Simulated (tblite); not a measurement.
# C3H9PSi (SMILES P[SiH]1CCC1) at GFN1-xTB

Aim: the electronic atomisation energy of C3H9PSi at GFN1-xTB, from 5 runs. 

The calculation is run with tblite 0.8.0.

20 further runs of the same task are left out: 20 set aside as unsound or not needed.

### Step 1. The system as given

C3H9PSi has 14 atoms, charge 0, and is taken as a singlet. As SMILES, `P[SiH]1CCC1`. The shape was relaxed beforehand at GFN1-xTB. This is one conformer, not always the lowest.

Bond lengths: P1–Si2 2.217 Å, Si2–C3 1.931 Å, C3–C4 1.565 Å, Si2–C5 1.937 Å, C4–C5 1.565 Å, P1–H6 1.398 Å, P1–H7 1.397 Å, Si2–H8 1.463 Å, C3–H9 1.094 Å, C3–H10 1.097 Å, C4–H11 1.092 Å, C4–H12 1.092 Å, C5–H13 1.094 Å, C5–H14 1.097 Å. Some angles: P1–Si2–C3 118.7°, P1–Si2–C5 127.3°, C3–Si2–C5 78.4°, Si2–C3–C4 88.7°, C3–C4–C5 102.6°, Si2–C5–C4 88.5°, P1–Si2–H8 109.5°, C3–Si2–H8 109.8°, C5–Si2–H8 109.5°, Si2–P1–H6 96.0°.

### Step 2. The harmonic vibrations at GFN1-xTB

Input file geom.xyz:

```xyz
14

P     -1.036045     0.652633     2.561943
Si    -0.472629    -0.462368     0.731039
C      1.362996    -0.398310     0.135357
C      0.843075    -0.179132    -1.324863
C     -0.677608     0.117178    -1.105440
H     -0.840454     1.926593     2.021746
H     -2.409819     0.675457     2.309127
H     -0.905237    -1.854010     0.854464
H      2.031662    -1.261838     0.205327
H      1.959737     0.464941     0.454089
H      0.977495    -1.083211    -1.923274
H      1.355707     0.644295    -1.826831
H     -1.306835    -0.423510    -1.818979
H     -0.882035     1.181272    -1.273715
```

Input file script.py:

```python
import json
import numpy as np
from tblite.interface import Calculator
from tblite.interface import symbols_to_numbers
from ase.data import atomic_masses

symbols = list(map(str, np.loadtxt("geom.xyz", skiprows=2, usecols=0, dtype=str, ndmin=1)))
numbers = np.array(symbols_to_numbers(symbols))
positions = np.loadtxt("geom.xyz", skiprows=2, usecols=(1, 2, 3), ndmin=2) / 0.529177210903

tb = Calculator("GFN1-xTB", numbers, positions, charge=0, uhf=0)
tb.set("verbosity", 0)
tb.set("accuracy", 0.01)
wfn = tb.singlepoint()
h = 0.005  # bohr
n = positions.size
H, D = np.zeros((n, n)), np.zeros((n, 3))
for a in range(n):
    g, d = [], []
    for sign in (1, -1):
        x = positions.ravel().copy()
        x[a] += sign * h
        tb.update(x.reshape(-1, 3))
        y = tb.singlepoint()
        g.append(y.get('gradient').ravel())
        d.append(y.get('dipole'))
    H[a], D[a] = (g[0] - g[1]) / (2 * h), (d[0] - d[1]) / (2 * h)
mass = np.repeat(atomic_masses[numbers], 3)
H = (H + H.T) / 2 / np.sqrt(np.outer(mass, mass))
# project out translations and rotations
com = positions - atomic_masses[numbers] @ positions / atomic_masses[numbers].sum()
T = [np.tile(v, len(numbers)) for v in np.eye(3)] + [np.cross(com, v).ravel() for v in np.eye(3)]
U, sv, _ = np.linalg.svd((np.array(T) * np.sqrt(mass)).T)
Q = U[:, (sv > 1e-3 * sv.max()).sum():]
w, V = np.linalg.eigh(Q.T @ H @ Q)
freq = np.sign(w) * np.sqrt(np.abs(w)) * 5140.487
inten = (((Q @ V).T / np.sqrt(mass)) @ D) ** 2
inten = inten.sum(axis=1) * 974.88
print(f"E = {wfn.get('energy'):.8f} Eh, max gradient {np.abs(wfn.get('gradient')).max():.2e} Eh/bohr")
print("mode   frequency/cm^-1   IR/(km/mol)")
for i, (v, s) in enumerate(zip(freq, inten), 1):
    print(f"{i:4d} {v:14.2f} {s:14.3f}")
zpe = freq[freq > 0].sum() / 2 / 219474.63
print(f"imaginary modes: {(freq < -10).sum()}, zero-point energy {zpe:.6f} Eh = {zpe * 27.211386:.4f} eV")
out = {k: np.asarray(wfn.get(k)).tolist() for k in ("energy", "gradient", "charges", "dipole", "orbital-energies", "orbital-occupations")}
out.update(symbols=symbols, positions=(positions * 0.529177210903).tolist(), frequencies=freq.tolist(), intensities=inten.tolist(), zpe=zpe)
json.dump(out, open("results.json", "w"))
```

Launch:

```sh
python script.py
```

The program printed:

```text
E = -15.66470411 Eh, max gradient 2.28e-05 Eh/bohr
mode   frequency/cm^-1   IR/(km/mol)
   1          64.67          0.688
   2         111.80         12.274
   3         126.90          3.077
   4         161.83          3.610
   5         383.86         21.482
   6         498.30         22.668
   7         507.98         12.552
   8         563.68        132.159
   9         612.53         17.225
  10         640.27        104.115
  11         665.29        152.250
  12         691.58        159.441
  13         737.25          7.969
  14         774.26        221.590
  15         830.40        130.353
  16         926.28         11.051
  17         972.18          0.737
  18         989.90          8.633
  19        1112.08          2.683
  20        1144.28         53.281
  21        1158.34         23.473
  22        1180.49         28.192
  23        1208.78          0.055
  24        1261.73          0.172
  25        1439.59         27.237
  26        1439.79          2.573
  27        1462.11          2.369
  28        2127.35        284.138
  29        2247.56        304.688
  30        2287.94        454.560
  31        2971.74         15.296
  32        2974.27         15.398
  33        2998.74         13.843
  34        3000.40         14.788
  35        3020.60         39.119
  36        3045.94         34.645
imaginary modes: 0, zero-point energy 0.105572 Eh = 2.8728 eV
```

Run time: 3.6 s. Hardware: 1 thread of Intel Xeon at 2.50GHz (Skylake/Cascade Lake), shared host.

### Step 3. The C atom: a single-point energy at GFN1-xTB

Input file script.py:

```python
# GFN1-xTB single point with ASE
import json
import numpy as np
from ase import Atoms
from ase.units import Bohr
from tblite.ase import TBLite
from ase.units import kJ, mol as mol_
from ase.units import Debye

system = Atoms(["C"], positions=Bohr * np.array([
    [0.000000, 0.000000, 0.000000],
]))
start = system.get_positions()

system.calc = TBLite(
    method="GFN1-xTB",
    multiplicity=3,
    accuracy=0.1,
    spin_polarization=1.0,
    verbosity=0,
)
print(f"Energy: {system.get_potential_energy() / (kJ / mol_):.6f} kJ/mol")
print(f"Dipole: {np.linalg.norm(system.get_dipole_moment()) / Debye:.4f} D")
for a, q in zip(system, system.get_charges()):
    print(f"{a.symbol}{a.index + 1} {q:+.4f}")
json.dump(dict(energy=system.get_potential_energy(), forces=system.get_forces().tolist(), dipole=system.get_dipole_moment().tolist(), charges=system.get_charges().tolist(),
               symbols=system.get_chemical_symbols(), start=start.tolist(), final=system.positions.tolist()), open("results.json", "w"))
```

Run the same way, it converges to -1.78467 Eh (log not shown).

### Step 4. The H atom: a single-point energy at GFN1-xTB

Input file start.xyz:

```xyz
1

H      0.000000     0.000000     0.000000
```

Input file script.py:

```python
import json
import numpy as np
from tblite.interface import Calculator
from tblite.interface import symbols_to_numbers

symbols = list(map(str, np.loadtxt("start.xyz", skiprows=2, usecols=0, dtype=str, ndmin=1)))
numbers = np.array(symbols_to_numbers(symbols))
positions = np.loadtxt("start.xyz", skiprows=2, usecols=(1, 2, 3), ndmin=2) / 0.529177210903

calc = Calculator("GFN1-xTB", numbers, positions, charge=0, uhf=1)
calc.set("accuracy", 0.1)
calc.add("spin-polarization", 1.0)
sp = calc.singlepoint()

print(f"Energy: {sp.get('energy') * 27.211386:.8f} eV")
eps = np.atleast_2d(sp.get("orbital-energies")) * 27.211386
occ = np.atleast_2d(sp.get("orbital-occupations"))
filled = occ.sum(axis=0) if eps.shape[0] == 1 else occ[0]
homo = np.nonzero(filled > 0.5)[0].max()
print(f"HOMO {eps[0, homo]:.4f} eV")
if homo + 1 < eps.shape[1]:
    print(f"LUMO {eps[0, homo + 1]:.4f} eV, gap {eps[0, homo + 1] - eps[0, homo]:.4f} eV")
mu = sp.get("dipole") * 2.541746
print(f"|mu|: {np.linalg.norm(mu):.4f} D, components " + " ".join(f"{c:.4f}" for c in mu))
q = sp.get("charges")
print("Charges:", " ".join(f"{s}{i + 1}={c:+.4f}" for i, (s, c) in enumerate(zip(symbols, q))))
out = {k: np.asarray(sp.get(k)).tolist() for k in ("energy", "gradient", "charges", "dipole", "orbital-energies", "orbital-occupations")}
out.update(symbols=symbols, positions=(positions * 0.529177210903).tolist())
json.dump(out, open("results.json", "w"))
```

Launch:

```sh
python script.py
```

The program printed:

```text
------------------------------------------------------------
  cycle        total energy    energy error   density error
------------------------------------------------------------
      1    -0.4372419744618  -4.3724197E-01   5.0000000E-01
      2    -0.4372419744618   0.0000000E+00   3.0000000E-01
      3    -0.4372419744618   0.0000000E+00   1.7998200E-05
      4    -0.4372419744618   0.0000000E+00   1.4044321E-14
------------------------------------------------------------

 total:                                   0.001 sec
Energy: -11.89796014 eV
HOMO -12.8725 eV
LUMO -4.1209 eV, gap 8.7516 eV
|mu|: 0.0000 D, components 0.0000 0.0000 0.0000
Charges: H1=+0.0000
```

It took 0.93 s on 1 thread of Intel Xeon at 2.50GHz (Skylake/Cascade Lake), shared host.

### Step 5. The P atom: the energy at GFN1-xTB

Input file geom.xyz:

```xyz
1

P      0.000000     0.000000     0.000000
```

Input file job.py:

```python
# GFN1-xTB single point
import json
import numpy as np
from tblite.interface import Calculator
from tblite.interface import symbols_to_numbers

symbols = list(map(str, np.loadtxt("geom.xyz", skiprows=2, usecols=0, dtype=str, ndmin=1)))
numbers = np.array(symbols_to_numbers(symbols))
positions = np.loadtxt("geom.xyz", skiprows=2, usecols=(1, 2, 3), ndmin=2) / 0.5291772

calc = Calculator("GFN1-xTB", numbers, positions, charge=0, uhf=3)
calc.set("verbosity", 0)
calc.set("accuracy", 0.1)
calc.add("spin-polarization", 1.0)
res = calc.singlepoint()

print(f"E(total): {res.get('energy') * 27.211386:.8f} eV")
eps = np.atleast_2d(res.get("orbital-energies")) * 27.211386
occ = np.atleast_2d(res.get("orbital-occupations"))
filled = occ.sum(axis=0) if eps.shape[0] == 1 else occ[0]
homo = np.nonzero(filled > 0.5)[0].max()
print("  MO   occupation   energy/eV")
for i in range(max(0, homo - 4), min(eps.shape[1], homo + 5)):
    print(f"{i + 1:4d} {filled[i]:10.4f} {eps[0, i]:12.4f}")
mu = res.get("dipole") * 2.541746
print(f"dipole: {np.linalg.norm(mu):.4f} D, components " + " ".join(f"{c:.4f}" for c in mu))
q = res.get("charges")
print("Charges:", " ".join(f"{s}{i + 1}={c:+.4f}" for i, (s, c) in enumerate(zip(symbols, q))))
out = {k: np.asarray(res.get(k)).tolist() for k in ("energy", "gradient", "charges", "dipole", "orbital-energies", "orbital-occupations")}
out.update(symbols=symbols, positions=(positions * 0.529177210903).tolist())
json.dump(out, open("results.json", "w"))
```

Run the same way, it converges to -2.48848 Eh (log not shown).

### Step 6. The Si atom: a single-point energy at GFN1-xTB

Input file job.py:

```python
# GFN1-xTB single point with ASE
import json
import numpy as np
from ase import Atom, Atoms
from tblite.ase import TBLite
from ase.units import Hartree
from ase.units import Debye

atoms = Atoms([
    Atom("Si", (0.000000, 0.000000, 0.000000)),
])
start = atoms.get_positions()

atoms.calc = TBLite(
    method="GFN1-xTB",
    multiplicity=3,
    accuracy=0.1,
    spin_polarization=1.0,
    verbosity=0,
)
print(f"Energy: {atoms.get_potential_energy() / Hartree:.6f} Eh")
print(f"Dipole: {np.linalg.norm(atoms.get_dipole_moment()) / Debye:.4f} D")
print("Charges:", np.round(atoms.get_charges(), 4))
json.dump(dict(energy=atoms.get_potential_energy(), forces=atoms.get_forces().tolist(), dipole=atoms.get_dipole_moment().tolist(), charges=atoms.get_charges().tolist(),
               symbols=atoms.get_chemical_symbols(), start=start.tolist(), final=atoms.positions.tolist()), open("results.json", "w"))
```

Run the same way, it converges to -1.65220 Eh (log not shown).

### Step 7. Summary of results

Level: GFN1-xTB.

| quantity | value |
| --- | --- |
| molecule: total energy | -15.66470 Eh |
| molecule: dipole moment | 1.25 D |
| molecule: HOMO energy | -10.79 eV |
| molecule: LUMO energy | -5.71 eV |
| molecule: HOMO–LUMO gap | 5.08 eV |
| molecule: largest force on an atom | 0.001 eV/Å |
| molecule: lowest harmonic wavenumber | 65 cm⁻¹ |
| molecule: highest harmonic wavenumber | 3046 cm⁻¹ |
| molecule: zero-point energy | 277.2 kJ/mol |
| C atom: total energy | -1.78467 Eh |
| C atom: dipole moment | 0.00 D |
| C atom: largest force on an atom | 0.000 eV/Å |
| H atom: total energy | -0.43724 Eh |
| H atom: dipole moment | 0.00 D |
| H atom: HOMO energy (as the program lists it) | -12.87 eV |
| H atom: largest force on an atom | 0.000 eV/Å |
| P atom: total energy | -2.48848 Eh |
| P atom: dipole moment | 0.00 D |
| P atom: HOMO energy (as the program lists it) | -10.60 eV |
| P atom: LUMO energy (as the program lists it) | -1.65 eV |
| P atom: largest force on an atom | 0.000 eV/Å |
| Si atom: total energy | -1.65220 Eh |
| Si atom: dipole moment | 0.00 D |
| Si atom: largest force on an atom | 0.000 eV/Å |
| electronic atomisation energy | 60.813 eV |

What this shows: Taking the molecule apart into free atoms costs 60.81 eV (1402 kcal/mol), before zero-point energy and without spin-orbit coupling. Tight-binding and semi-empirical models aren't fitted to free atoms, so this value can be far from the true one. All 36 modes (molecule) are real, so the shape is a minimum at this level. Mulliken charges (molecule) run from -0.17 on C3 to +0.22 on Si2.
